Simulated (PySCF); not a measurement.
# CH₂ClF₃Si: core binding energies at several levels of theory, part 3 of 4

PySCF 2.14.0. Atoms count from 0.

**8. Core holes by ΔSCF: SCAN, X2C**

Job settings and geometry (Å):

```
{"job": {"kind": "xps", "basis": "pcX-1"}, "charge": 0, "multiplicity": 1}
F      1.083108     1.498213    -1.026652
Si     0.933799     0.323652     0.076066
C     -0.827643    -0.429828    -0.083602
F     -1.049164    -0.981944    -1.282558
F     -0.977993    -1.396708     0.839702
Cl    -2.063391     0.825478     0.204052
H      1.059707     0.890581     1.439170
H      1.920122    -0.745182    -0.220968
```

With the program's defaults for keys left out, this is: delta-SCF UKS SCAN, pcX-1 on the ionised atom, pcseg-1 elsewhere, spin-free X2C.

What it wrote:

```text
ground state, core basis on atom 0 (F), 112 functions
  cycle   1  E = -1090.39201721  |g| = 8.73e-01
  cycle   2  E = -1090.00804795  |g| = 1.76e+00
  cycle   3  E = -1090.51475352  |g| = 9.17e-02
  cycle   4  E = -1090.51579984  |g| = 7.40e-02
  cycle   5  E = -1090.51652339  |g| = 1.53e-02
  cycle   6  E = -1090.51656450  |g| = 6.82e-03
  cycle   7  E = -1090.51657545  |g| = 1.80e-03
  cycle   8  E = -1090.51657570  |g| = 7.79e-04
  cycle   9  E = -1090.51657457  |g| = 7.18e-05
  E(ground) = -1090.54402210 Eh
hole in F 1s of atom 0
  cycle   1  E = -1064.15708136  |g| = 2.57e+00
  cycle   2  E = -1064.12762784  |g| = 2.07e+00
  cycle   3  E = -1064.99414613  |g| = 3.37e-01
  cycle   4  E = -1064.99566588  |g| = 3.15e-01
  cycle   5  E = -1065.02976164  |g| = 4.36e-02
  cycle   6  E = -1065.03036422  |g| = 1.46e-02
  cycle   7  E = -1065.03046225  |g| = 4.42e-03
  cycle   8  E = -1065.03046800  |g| = 2.00e-03
  cycle   9  E = -1065.03047060  |g| = 3.76e-04
  E(ion) = -1065.06418491 Eh   <S^2> = 0.7561   hole on atom = 1.000   binding energy = 693.342 eV
ground state, core basis on atom 1 (Si), 124 functions
  cycle   1  E = -1090.61686162  |g| = 1.83e-01
  cycle   2  E = -1090.61689934  |g| = 4.16e-02
  cycle   3  E = -1090.61677948  |g| = 4.24e-02
  cycle   4  E = -1090.61702961  |g| = 1.18e-02
  cycle   5  E = -1090.61705104  |g| = 9.99e-04
  cycle   6  E = -1090.61705225  |g| = 3.44e-04
  E(ground) = -1090.59946069 Eh
hole in Si 1s of atom 1
  cycle   1  E = -1021.61625835  |g| = 4.35e+00
  cycle   2  E = -1020.46982178  |g| = 2.47e+00
  cycle   3  E = -1020.34339898  |g| = 1.66e+00
  cycle   4  E = -1022.54547098  |g| = 5.03e-01
  cycle   5  E = -1022.54955726  |g| = 5.34e-01
  cycle   6  E = -1022.65333182  |g| = 9.00e-02
  cycle   7  E = -1022.65672628  |g| = 3.33e-02
  cycle   8  E = -1022.65708984  |g| = 1.47e-02
  cycle   9  E = -1022.65717704  |g| = 3.19e-03
  cycle  10  E = -1022.65717815  |g| = 1.73e-03
  cycle  11  E = -1022.65718034  |g| = 3.96e-04
  E(ion) = -1022.64935679 Eh   <S^2> = 0.7523   hole on atom = 1.000   binding energy = 1849.017 eV
hole in Si 2p of atom 1
  cycle   1  E = -1086.27384488  |g| = 1.22e+00
  cycle   2  E = -1085.88871497  |g| = 1.26e+00
  cycle   3  E = -1086.47829523  |g| = 4.13e-01
  cycle   4  E = -1086.57037769  |g| = 1.52e-01
  cycle   5  E = -1086.57626078  |g| = 9.19e-02
  cycle   6  E = -1086.57988295  |g| = 1.67e-02
  cycle   7  E = -1086.57996364  |g| = 9.63e-03
  cycle   8  E = -1086.58000078  |g| = 1.70e-03
  cycle   9  E = -1086.58000211  |g| = 9.32e-04
  cycle  10  E = -1086.58000178  |g| = 2.43e-04
  E(ion) = -1086.57517172 Eh   <S^2> = 0.7514   hole on atom = 1.002   binding energy = 109.506 eV
  2p3/2 = 109.237 eV   2p1/2 = 109.862 eV
ground state, core basis on atom 2 (C), 112 functions
  cycle   1  E = -1090.51572860  |g| = 5.27e-02
  cycle   2  E = -1090.51548148  |g| = 6.60e-02
  cycle   3  E = -1090.51634327  |g| = 1.48e-02
  cycle   4  E = -1090.51638216  |g| = 3.24e-03
  cycle   5  E = -1090.51638756  |g| = 1.24e-03
  cycle   6  E = -1090.51638781  |g| = 3.62e-04
  E(ground) = -1090.54039094 Eh
hole in C 1s of atom 2
  cycle   1  E = -1079.04394131  |g| = 1.50e+00
  cycle   2  E = -1074.85210621  |g| = 3.14e+00
  cycle   3  E = -1079.35982283  |g| = 7.53e-01
  cycle   4  E = -1079.49602111  |g| = 5.55e-01
  cycle   5  E = -1079.60105790  |g| = 1.16e-01
  cycle   6  E = -1079.60545835  |g| = 3.27e-02
  cycle   7  E = -1079.60581324  |g| = 1.70e-02
  cycle   8  E = -1079.60591435  |g| = 6.22e-03
  cycle   9  E = -1079.60593950  |g| = 2.04e-03
  cycle  10  E = -1079.60594310  |g| = 1.15e-03
  cycle  11  E = -1079.60594482  |g| = 7.29e-04
  cycle  12  E = -1079.60594533  |g| = 3.11e-04
  E(ion) = -1079.62880210 Eh   <S^2> = 0.7799   hole on atom = 1.000   binding energy = 296.919 eV
ground state, core basis on atom 3 (F), 112 functions
  cycle   1  E = -1090.51653659  |g| = 4.54e-02
  cycle   2  E = -1090.51609332  |g| = 5.73e-02
  cycle   3  E = -1090.51680423  |g| = 1.32e-02
  cycle   4  E = -1090.51683682  |g| = 4.10e-03
  cycle   5  E = -1090.51683682  |g| = 1.13e-03
  cycle   6  E = -1090.51683843  |g| = 1.67e-04
  E(ground) = -1090.54303605 Eh
hole in F 1s of atom 3
  cycle   1  E = -1064.11854892  |g| = 2.57e+00
  cycle   2  E = -1063.67220774  |g| = 2.30e+00
  cycle   3  E = -1064.77215746  |g| = 6.82e-01
  cycle   4  E = -1064.88619502  |g| = 5.01e-01
  cycle   5  E = -1064.99783335  |g| = 5.64e-02
  cycle   6  E = -1064.99843191  |g| = 3.80e-02
  cycle   7  E = -1064.99899904  |g| = 9.47e-03
  cycle   8  E = -1064.99903229  |g| = 1.80e-03
  cycle   9  E = -1064.99903343  |g| = 6.21e-04
  cycle  10  E = -1064.99903407  |g| = 3.54e-04
  E(ion) = -1065.02987998 Eh   <S^2> = 0.7568   hole on atom = 1.000   binding energy = 694.248 eV
ground state, core basis on atom 5 (Cl), 124 functions
  cycle   1  E = -1090.69877596  |g| = 3.14e-01
  cycle   2  E = -1090.69864574  |g| = 5.82e-02
  cycle   3  E = -1090.69793163  |g| = 8.41e-02
  cycle   4  E = -1090.69907490  |g| = 7.68e-03
  cycle   5  E = -1090.69908518  |g| = 3.59e-03
  cycle   6  E = -1090.69908560  |g| = 4.32e-04
  E(ground) = -1090.70982621 Eh
hole in Cl 1s of atom 5
  cycle   1  E = -985.47191221  |g| = 5.47e+00
  cycle   2  E = -985.93187562  |g| = 2.16e+00
  cycle   3  E = -986.32141655  |g| = 9.71e-01
  cycle   4  E = -986.64526879  |g| = 4.45e-01
  cycle   5  E = -986.70428770  |g| = 1.38e-01
  cycle   6  E = -986.71039343  |g| = 3.98e-02
  cycle   7  E = -986.71098377  |g| = 1.93e-02
  cycle   8  E = -986.71116713  |g| = 3.38e-03
  cycle   9  E = -986.71117079  |g| = 2.57e-03
  cycle  10  E = -986.71117393  |g| = 8.48e-04
  cycle  11  E = -986.71117389  |g| = 3.11e-04
  E(ion) = -986.73023352 Eh   <S^2> = 0.7532   hole on atom = 1.000   binding energy = 2829.429 eV
hole in Cl 2p of atom 5
  cycle   1  E = -1082.60440504  |g| = 1.70e+00
  cycle   2  E = -1082.56830050  |g| = 1.28e+00
  cycle   3  E = -1082.97361656  |g| = 4.73e-01
  cycle   4  E = -1083.05222980  |g| = 1.74e-01
  cycle   5  E = -1083.06094375  |g| = 4.63e-02
  cycle   6  E = -1083.06200609  |g| = 1.27e-02
  cycle   7  E = -1083.06207761  |g| = 4.37e-03
  cycle   8  E = -1083.06208560  |g| = 1.99e-03
  cycle   9  E = -1083.06208606  |g| = 5.59e-04
  cycle  10  E = -1083.06208566  |g| = 2.08e-04
  E(ion) = -1083.08239301 Eh   <S^2> = 0.7527   hole on atom = 1.001   binding energy = 207.553 eV
  2p3/2 = 206.936 eV   2p1/2 = 208.580 eV
```

Wall time 24 s (1 thread of Arm Neoverse V1, shared host); peak memory 0.56 GiB.

Binding energies by hole, beside the orbital energy of the ground state; the difference holds orbital relaxation and, for a density functional, its self-interaction error:

| hole | stands for | environment | ΔSCF (eV; 2p as the shell's mean) | −ε (eV) | ⟨S²⟩ |
| --- | --- | --- | --- | --- | --- |
| F1s on F0 | F0 | fluorine bonded to Si | 693.34 | 666.7 | 0.756 |
| Si1s on Si1 | Si1 | silicon bonded to C, F, 2 H | 1849.02 | 1795.4 | 0.752 |
| Si2p on Si1 | Si1 | silicon bonded to C, F, 2 H | 109.45 | 98.2 | 0.751 |
| C1s on C2 | C2 | fully substituted sp3 carbon bonded to Cl and 2 F and Si | 296.92 | 279.8 | 0.780 |
| F1s on F3 | F3, F4 | fluorine of a CF2 group | 694.25 | 667.8 | 0.757 |
| Cl1s on Cl5 | Cl5 | chlorine bonded to C | 2829.43 | 2764.4 | 0.753 |
| Cl2p on Cl5 | Cl5 | chlorine bonded to C | 207.48 | 194.2 | 0.753 |

Each hole run stands for the others of its class of like atoms.

With the spin-orbit splitting: Si1 2p3/2 109.24, 2p1/2 109.86 eV; Cl5 2p3/2 206.94, 2p1/2 208.58 eV. The table gives each 2p level as the mean over the whole 2p shell (two parts 2p3/2, one part 2p1/2), which differs a little from the single hole in the log.

**9. Core holes by ΔSCF: SCAN, X2C**

Settings changed since step 8:

```diff
@@ -1,2 +1,2 @@
-{"job": {"kind": "xps", "basis": "pcX-1"}, "charge": 0, "multiplicity": 1}
+{"job": {"kind": "xps", "basis": "def2-TZVP"}, "charge": 0, "multiplicity": 1}
 F      1.083108     1.498213    -1.026652
```

With the program's defaults for keys left out, this is: delta-SCF UKS SCAN, def2-TZVP on the ionised atom, pcseg-1 elsewhere, spin-free X2C.

What it wrote:

```text
ground state, core basis on atom 0 (F), 119 functions
  cycle   1  E = -1090.45195119  |g| = 8.71e-01
  cycle   2  E = -1090.04337086  |g| = 1.81e+00
  cycle   3  E = -1090.57628184  |g| = 1.06e-01
  cycle   4  E = -1090.57748457  |g| = 8.30e-02
  cycle   5  E = -1090.57845923  |g| = 1.47e-02
  cycle   6  E = -1090.57850686  |g| = 4.88e-03
  cycle   7  E = -1090.57850619  |g| = 1.82e-03
  cycle   8  E = -1090.57850866  |g| = 7.55e-04
  cycle   9  E = -1090.57850994  |g| = 7.97e-05
  E(ground) = -1090.60597326 Eh
hole in F 1s of atom 0
  cycle   1  E = -1064.20933365  |g| = 2.46e+00
  cycle   2  E = -1064.22002927  |g| = 1.82e+00
  cycle   3  E = -1065.02538673  |g| = 3.71e-01
  cycle   4  E = -1065.03955903  |g| = 3.05e-01
  cycle   5  E = -1065.07106915  |g| = 4.84e-02
  cycle   6  E = -1065.07180222  |g| = 1.52e-02
  cycle   7  E = -1065.07190244  |g| = 4.22e-03
  cycle   8  E = -1065.07191001  |g| = 2.06e-03
  cycle   9  E = -1065.07191066  |g| = 3.86e-04
  E(ion) = -1065.10622174 Eh   <S^2> = 0.7558   hole on atom = 1.000   binding energy = 693.884 eV
ground state, core basis on atom 1 (Si), 121 functions
  cycle   1  E = -1090.57095035  |g| = 1.37e-01
  cycle   2  E = -1090.56473540  |g| = 2.38e-01
  cycle   3  E = -1090.57368745  |g| = 1.39e-02
  cycle   4  E = -1090.57371514  |g| = 3.40e-03
  cycle   5  E = -1090.57371921  |g| = 1.62e-03
  cycle   6  E = -1090.57371839  |g| = 3.75e-04
  E(ground) = -1090.55697143 Eh
hole in Si 1s of atom 1
  cycle   1  E = -1021.55493785  |g| = 2.95e+00
  cycle   2  E = -1020.03466889  |g| = 2.19e+00
  cycle   3  E = -1020.79010707  |g| = 1.46e+00
  cycle   4  E = -1022.42321585  |g| = 3.10e-01
  cycle   5  E = -1022.42132324  |g| = 3.67e-01
  cycle   6  E = -1022.47343963  |g| = 6.98e-02
  cycle   7  E = -1022.47557846  |g| = 2.59e-02
  cycle   8  E = -1022.47576021  |g| = 1.49e-02
  cycle   9  E = -1022.47584403  |g| = 2.44e-03
  cycle  10  E = -1022.47584622  |g| = 1.42e-03
  cycle  11  E = -1022.47584758  |g| = 4.15e-04
  E(ion) = -1022.46860477 Eh   <S^2> = 0.7521   hole on atom = 1.000   binding energy = 1852.779 eV
hole in Si 2p of atom 1
  cycle   1  E = -1086.23164322  |g| = 1.18e+00
  cycle   2  E = -1085.54523277  |g| = 1.38e+00
  cycle   3  E = -1086.38805480  |g| = 4.68e-01
  cycle   4  E = -1086.52361657  |g| = 1.48e-01
  cycle   5  E = -1086.52813452  |g| = 1.15e-01
  cycle   6  E = -1086.53391370  |g| = 2.07e-02
  cycle   7  E = -1086.53403668  |g| = 1.13e-02
  cycle   8  E = -1086.53408952  |g| = 1.66e-03
  cycle   9  E = -1086.53409261  |g| = 1.02e-03
  cycle  10  E = -1086.53409308  |g| = 3.34e-04
  E(ion) = -1086.53114707 Eh   <S^2> = 0.7513   hole on atom = 1.003   binding energy = 109.548 eV
  2p3/2 = 109.285 eV   2p1/2 = 109.900 eV
ground state, core basis on atom 2 (C), 119 functions
  cycle   1  E = -1090.55022660  |g| = 3.95e-02
  cycle   2  E = -1090.54997095  |g| = 5.38e-02
  cycle   3  E = -1090.55055103  |g| = 1.20e-02
  cycle   4  E = -1090.55057912  |g| = 1.84e-03
  cycle   5  E = -1090.55057774  |g| = 8.38e-04
  cycle   6  E = -1090.55057910  |g| = 2.46e-04
  E(ground) = -1090.57460058 Eh
hole in C 1s of atom 2
  cycle   1  E = -1079.08037261  |g| = 1.47e+00
  cycle   2  E = -1074.98743657  |g| = 2.97e+00
  cycle   3  E = -1079.35185612  |g| = 7.81e-01
  cycle   4  E = -1079.52539374  |g| = 5.35e-01
  cycle   5  E = -1079.62191086  |g| = 1.21e-01
  cycle   6  E = -1079.62648505  |g| = 3.85e-02
  cycle   7  E = -1079.62702497  |g| = 1.71e-02
  cycle   8  E = -1079.62712103  |g| = 6.83e-03
  cycle   9  E = -1079.62715198  |g| = 2.39e-03
  cycle  10  E = -1079.62715644  |g| = 1.64e-03
  cycle  11  E = -1079.62715984  |g| = 9.97e-04
  cycle  12  E = -1079.62715853  |g| = 2.92e-04
  E(ion) = -1079.64985011 Eh   <S^2> = 0.7789   hole on atom = 1.000   binding energy = 297.278 eV
ground state, core basis on atom 3 (F), 119 functions
  cycle   1  E = -1090.57751301  |g| = 5.99e-02
  cycle   2  E = -1090.57660022  |g| = 9.46e-02
  cycle   3  E = -1090.57790143  |g| = 1.13e-02
  cycle   4  E = -1090.57791655  |g| = 4.31e-03
  cycle   5  E = -1090.57791888  |g| = 8.53e-04
  cycle   6  E = -1090.57791745  |g| = 1.60e-04
  E(ground) = -1090.60424159 Eh
hole in F 1s of atom 3
  cycle   1  E = -1064.17068587  |g| = 2.46e+00
  cycle   2  E = -1063.75491509  |g| = 2.07e+00
  cycle   3  E = -1064.78232574  |g| = 7.25e-01
  cycle   4  E = -1064.94579281  |g| = 4.62e-01
  cycle   5  E = -1065.03802371  |g| = 6.41e-02
  cycle   6  E = -1065.03889207  |g| = 4.00e-02
  cycle   7  E = -1065.03952589  |g| = 9.14e-03
  cycle   8  E = -1065.03956034  |g| = 2.02e-03
  cycle   9  E = -1065.03956218  |g| = 8.56e-04
  cycle  10  E = -1065.03956259  |g| = 3.80e-04
  E(ion) = -1065.07123172 Eh   <S^2> = 0.7566   hole on atom = 1.000   binding energy = 694.789 eV
ground state, core basis on atom 5 (Cl), 121 functions
  cycle   1  E = -1090.54870987  |g| = 9.77e-02
  cycle   2  E = -1090.54579781  |g| = 1.63e-01
  cycle   3  E = -1090.55016804  |g| = 1.39e-02
  cycle   4  E = -1090.55020562  |g| = 4.59e-03
  cycle   5  E = -1090.55020700  |g| = 1.88e-03
  cycle   6  E = -1090.55020579  |g| = 1.51e-04
  E(ground) = -1090.55990887 Eh
hole in Cl 1s of atom 5
  cycle   1  E = -985.31348552  |g| = 3.72e+00
  cycle   2  E = -985.53390154  |g| = 1.79e+00
  cycle   3  E = -986.03254061  |g| = 8.93e-01
  cycle   4  E = -986.37979877  |g| = 2.90e-01
  cycle   5  E = -986.40079073  |g| = 1.21e-01
  cycle   6  E = -986.40632594  |g| = 2.55e-02
  cycle   7  E = -986.40660857  |g| = 9.37e-03
  cycle   8  E = -986.40665030  |g| = 1.88e-03
  cycle   9  E = -986.40665322  |g| = 1.56e-03
  cycle  10  E = -986.40665335  |g| = 8.85e-04
  cycle  11  E = -986.40665223  |g| = 2.60e-04
  E(ion) = -986.42791600 Eh   <S^2> = 0.7529   hole on atom = 1.000   binding energy = 2833.576 eV
hole in Cl 2p of atom 5
  cycle   1  E = -1082.44662789  |g| = 1.62e+00
  cycle   2  E = -1082.27447682  |g| = 1.27e+00
  cycle   3  E = -1082.77611147  |g| = 5.30e-01
  cycle   4  E = -1082.88538518  |g| = 1.81e-01
  cycle   5  E = -1082.89456677  |g| = 5.97e-02
  cycle   6  E = -1082.89627186  |g| = 1.80e-02
  cycle   7  E = -1082.89642426  |g| = 3.91e-03
  cycle   8  E = -1082.89642727  |g| = 2.01e-03
  cycle   9  E = -1082.89643072  |g| = 8.33e-04
  cycle  10  E = -1082.89643115  |g| = 2.23e-04
  E(ion) = -1082.91624142 Eh   <S^2> = 0.7524   hole on atom = 1.001   binding energy = 207.995 eV
  2p3/2 = 207.395 eV   2p1/2 = 209.017 eV
```

Run time: 27 s. Hardware: 1 thread of Arm Neoverse V1, shared host; peak memory 0.56 GiB.

Binding energies by hole, beside the orbital energy of the ground state; the difference holds orbital relaxation and, for a density functional, its self-interaction error:

| hole | stands for | environment | ΔSCF (eV; 2p as the shell's mean) | −ε (eV) | ⟨S²⟩ |
| --- | --- | --- | --- | --- | --- |
| F1s on F0 | F0 | fluorine bonded to Si | 693.88 | 667.2 | 0.756 |
| Si1s on Si1 | Si1 | silicon bonded to C, F, 2 H | 1852.78 | 1796.3 | 0.752 |
| Si2p on Si1 | Si1 | silicon bonded to C, F, 2 H | 109.49 | 98.2 | 0.751 |
| C1s on C2 | C2 | fully substituted sp3 carbon bonded to Cl and 2 F and Si | 297.28 | 279.7 | 0.779 |
| F1s on F3 | F3, F4 | fluorine of a CF2 group | 694.79 | 668.2 | 0.757 |
| Cl1s on Cl5 | Cl5 | chlorine bonded to C | 2833.58 | 2765.1 | 0.753 |
| Cl2p on Cl5 | Cl5 | chlorine bonded to C | 207.94 | 194.4 | 0.752 |

Each hole run stands for the others of its class of like atoms.

With the spin-orbit splitting: Si1 2p3/2 109.28, 2p1/2 109.90 eV; Cl5 2p3/2 207.39, 2p1/2 209.02 eV. The table gives each 2p level as the mean over the whole 2p shell (two parts 2p3/2, one part 2p1/2), which differs a little from the single hole in the log.

(Continued in part 4 of 4.)
